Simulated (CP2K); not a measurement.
**CH4FSSi− (SMILES CS[SiH-]F) at GFN2-xTB**

What is the energy difference between two shapes of CH4FSSi− at GFN2-xTB? 

The results are computed with CP2K 2026.2.

2 further runs of the same task are left out: 1 that didn't finish, 1 set aside as unsound or not needed.

## 1. The system as given

CH4FSSi− has 8 atoms, charge -1, and is taken as a singlet. As SMILES, `CS[SiH-]F`. The shape is that of a GFN2-xTB optimisation. This is one conformer, not always the lowest.

Bond lengths: C1–S2 1.808 Å, S2–Si3 2.249 Å, Si3–F4 1.695 Å, C1–H5 1.091 Å, C1–H6 1.091 Å, C1–H7 1.091 Å, Si3–H8 1.485 Å. Angles: C1–S2–Si3 93.8°, S2–Si3–F4 101.2°, S2–C1–H5 109.4°, S2–C1–H6 109.6°, S2–C1–H7 108.9°, S2–Si3–H8 94.1°, F4–Si3–H8 94.6°, H5–C1–H6 109.1°, H5–C1–H7 109.4°, H6–C1–H7 110.4°.

## 2. Energy and forces at GFN2-xTB

calc.py reads:

```python
import numpy as np
from ase import Atoms
from ase.calculators.cp2k import CP2K

atoms = Atoms(['C', 'S', 'Si', 'F', 'H', 'H', 'H', 'H'],
              positions=[(0.738930, 1.048240, -0.427030),
                         (0.557010, 0.058970, 1.074930),
                         (-1.347520, -0.916940, 0.382800),
                         (-0.742220, -2.239010, -0.487340),
                         (0.991060, 0.395080, -1.263630),
                         (-0.199700, 1.560870, -0.643540),
                         (1.541430, 1.772110, -0.278520),
                         (-1.538990, -1.679330, 1.642320)])
atoms.set_cell([19.1, 20.0, 18.9])
atoms.center()
template = """
&FORCE_EVAL
    METHOD Quickstep
    &DFT
        CHARGE -1
        &QS
            METHOD XTB
            EPS_DEFAULT 1.0E-10
            &XTB
                GFN_TYPE TBLITE
                &TBLITE
                    METHOD GFN2
                &END TBLITE
                CHECK_ATOMIC_CHARGES F
            &END XTB
        &END QS
        &POISSON
            PERIODIC NONE
            POISSON_SOLVER ANALYTIC
        &END POISSON
        &SCF
            SCF_GUESS ATOMIC
            EPS_SCF 1.0E-06
            MAX_SCF 150
            ADDED_MOS 8
            &DIAGONALIZATION
                ALGORITHM STANDARD
            &END DIAGONALIZATION
            &MIXING
                METHOD DIRECT_P_MIXING
                ALPHA 0.4
            &END MIXING
            &SMEAR ON
                METHOD FERMI_DIRAC
                ELECTRONIC_TEMPERATURE [K] 300
            &END SMEAR
        &END SCF
        &PRINT
            &MOMENTS
                PERIODIC F
                REFERENCE COM
                MAX_MOMENT 1
            &END MOMENTS
            &MO ON
                ENERGIES T
                OCCUPATION_NUMBERS T
                NDIGITS 6
                &EACH
                    QS_SCF 0
                &END EACH
                ADD_LAST NUMERIC
            &END MO
            &HIRSHFELD OFF
            &END HIRSHFELD
        &END PRINT
    &END DFT
    &SUBSYS
    &END SUBSYS
&END FORCE_EVAL
"""
calc = CP2K(command="cp2k.psmp -s", label="calc", inp=template, basis_set=None, basis_set_file=None, potential_file=None, pseudo_potential=None, xc=None, cutoff=None, max_scf=None, charge=None, uks=False,
            force_eval_method=None, print_level="LOW", poisson_solver=None, stress_tensor=False)
atoms.calc = calc
print("E / eV:", round(atoms.get_potential_energy(), 6))
forces = atoms.get_forces()
print(np.array2string(forces, precision=5, suppress_small=True))
print("largest force / (eV/A): %.4f" % np.linalg.norm(forces, axis=1).max())
```

Started as:

```console
$ OMP_NUM_THREADS=1 python calc.py
```

The program printed:

```text
E / eV: -384.411506
[[ 0.00261 -0.00347 -0.00103]
 [ 0.00371  0.00259 -0.00446]
 [ 0.00364 -0.00993 -0.00365]
 [-0.00368  0.00765  0.00891]
 [-0.00216  0.00452  0.00453]
 [-0.00093  0.0003   0.00056]
 [-0.00191 -0.003    0.00029]
 [-0.00128  0.00135 -0.00516]]
largest force / (eV/A): 0.0123
```

calc.out, shortened:

```text
CP2K| version string:                                       CP2K version 2026.2
[...]
 GLOBAL| Method name                                                        CP2K
[...]
 GLOBAL| Run type                                                   ENERGY_FORCE
[...]
 *** WARNING in qs_kind_types.F:2330 :: Information provided in the input ***
 *** file regarding BASIS for KIND <C> will be ignored!                   ***
 *** WARNING in qs_kind_types.F:2330 :: Information provided in the input ***
 *** file regarding BASIS for KIND <S> will be ignored!                   ***
 *** WARNING in qs_kind_types.F:2330 :: Information provided in the input ***
 *** file regarding BASIS for KIND <Si> will be ignored!                  ***
 *** WARNING in qs_kind_types.F:2330 :: Information provided in the input ***
 *** file regarding BASIS for KIND <F> will be ignored!                   ***
 *** WARNING in qs_kind_types.F:2330 :: Information provided in the input ***
 *** file regarding BASIS for KIND <H> will be ignored!                   ***
[...]
                             - Atoms:                                          8
[...]
                             - Spherical basis functions:                     30
[...]
 Number of electrons:                                                         26
[...]
  *** SCF run converged in    15 steps ***
[...]
  Fermi energy:                                                -0.02896236202198
[...]
 TB_DIPOLE| Moment [Debye]         -2.21926058       1.67349939      -1.98710526
 TB_DIPOLE| Derivative [a.u.]       0.00000000       0.00000000       0.00000000
[...]
 ENERGY| Total FORCE_EVAL ( QS ) energy [hartree]            -14.126863526469741
[...]
```

Run time: 1.4 s. Hardware: 1 thread of Intel Xeon 6975P-C (Granite Rapids), shared host; peak memory 0.19 GiB.

## 3. The distorted shape, same level

job.py reads:

```python
import numpy as np
from ase import Atoms
from ase.calculators.cp2k import CP2K

atoms = Atoms(['C', 'S', 'Si', 'F', 'H', 'H', 'H', 'H'],
              positions=[(0.750204, 0.994819, -0.395028),
                         (0.550478, -0.014856, 1.133975),
                         (-1.426096, -1.111144, 0.250946),
                         (-0.661081, -2.165470, -0.673753),
                         (0.963894, 0.406615, -1.362397),
                         (-0.206184, 1.581113, -0.717927),
                         (1.561822, 1.781460, -0.267449),
                         (-1.627902, -1.593378, 1.604973)])
atoms.set_cell([19.2, 19.9, 19.0])
atoms.center()
template = """
&FORCE_EVAL
    METHOD Quickstep
    &DFT
        CHARGE -1
        &QS
            METHOD XTB
            EPS_DEFAULT 1.0E-10
            &XTB
                GFN_TYPE TBLITE
                &TBLITE
                    METHOD GFN2
                &END TBLITE
                CHECK_ATOMIC_CHARGES F
            &END XTB
        &END QS
        &POISSON
            PERIODIC NONE
            POISSON_SOLVER ANALYTIC
        &END POISSON
        &SCF
            SCF_GUESS ATOMIC
            EPS_SCF 1.0E-06
            MAX_SCF 150
            ADDED_MOS 8
            &DIAGONALIZATION
                ALGORITHM STANDARD
            &END DIAGONALIZATION
            &MIXING
                METHOD DIRECT_P_MIXING
                ALPHA 0.4
            &END MIXING
            &SMEAR ON
                METHOD FERMI_DIRAC
                ELECTRONIC_TEMPERATURE [K] 300
            &END SMEAR
        &END SCF
        &PRINT
            &MOMENTS
                PERIODIC F
                REFERENCE COM
                MAX_MOMENT 1
            &END MOMENTS
            &MO ON
                ENERGIES T
                OCCUPATION_NUMBERS T
                NDIGITS 6
                &EACH
                    QS_SCF 0
                &END EACH
                ADD_LAST NUMERIC
            &END MO
            &HIRSHFELD OFF
            &END HIRSHFELD
        &END PRINT
    &END DFT
    &SUBSYS
    &END SUBSYS
&END FORCE_EVAL
"""
cp2k = CP2K(command="cp2k.psmp -s", label="run", inp=template, basis_set=None, basis_set_file=None, potential_file=None, pseudo_potential=None, xc=None, cutoff=None, max_scf=None, charge=None, uks=False,
            force_eval_method=None, print_level="LOW", poisson_solver=None, stress_tensor=False)
atoms.calc = cp2k
e = atoms.get_potential_energy()
f = atoms.get_forces()
print(f"energy = {e:.6f} eV")
print("forces (eV/angstrom):")
for s, v in zip(atoms.get_chemical_symbols(), f):
    print(f"{s:2s} {v[0]:10.5f} {v[1]:10.5f} {v[2]:10.5f}")
```

Started as:

```console
$ OMP_NUM_THREADS=1 python job.py
```

The program printed:

```text
energy = -383.804564 eV
forces (eV/angstrom):
C    -0.47954    0.97755   -1.43799
S    -0.54947    0.43256   -1.56995
Si   -0.24455    2.61064    0.68387
F     0.77552   -1.55261   -0.56354
H     0.05957    0.33053    1.60524
H     1.14215   -0.89846    1.02719
H    -0.75333   -1.04699   -0.00372
H     0.04965   -0.85322    0.25889
```

run.out, shortened:

```text
CP2K| version string:                                       CP2K version 2026.2
[...]
 GLOBAL| Method name                                                        CP2K
[...]
 GLOBAL| Run type                                                   ENERGY_FORCE
[...]
 *** WARNING in qs_kind_types.F:2330 :: Information provided in the input ***
 *** file regarding BASIS for KIND <C> will be ignored!                   ***
 *** WARNING in qs_kind_types.F:2330 :: Information provided in the input ***
 *** file regarding BASIS for KIND <S> will be ignored!                   ***
 *** WARNING in qs_kind_types.F:2330 :: Information provided in the input ***
 *** file regarding BASIS for KIND <Si> will be ignored!                  ***
 *** WARNING in qs_kind_types.F:2330 :: Information provided in the input ***
 *** file regarding BASIS for KIND <F> will be ignored!                   ***
 *** WARNING in qs_kind_types.F:2330 :: Information provided in the input ***
 *** file regarding BASIS for KIND <H> will be ignored!                   ***
[...]
                             - Atoms:                                          8
[...]
                             - Spherical basis functions:                     30
[...]
 Number of electrons:                                                         26
[...]
  *** SCF run converged in    14 steps ***
[...]
  Fermi energy:                                                -0.03683602161209
[...]
 TB_DIPOLE| Moment [Debye]         -2.76947564       0.07971463      -2.23458520
 TB_DIPOLE| Derivative [a.u.]       0.00000000       0.00000000       0.00000000
[...]
 ENERGY| Total FORCE_EVAL ( QS ) energy [hartree]            -14.104558807146320
[...]
```

Run time: 1.5 s. Hardware: 1 thread of Intel Xeon 6975P-C (Granite Rapids), shared host; peak memory 0.19 GiB.

## 4. Results

At GFN2-xTB:

| quantity | value |
| --- | --- |
| first shape: total energy | -14.12686 Eh |
| first shape: HOMO energy | -3.19 eV |
| first shape: LUMO energy | 0.11 eV |
| first shape: HOMO–LUMO gap | 3.30 eV |
| distorted shape: total energy | -14.10456 Eh |
| distorted shape: HOMO energy | -3.17 eV |
| distorted shape: LUMO energy | -0.11 eV |
| distorted shape: HOMO–LUMO gap | 3.07 eV |
| energy change with the atoms displaced | 0.607 eV |

What this shows: With the atoms displaced the energy rises by 0.61 eV (58.6 kJ/mol). 
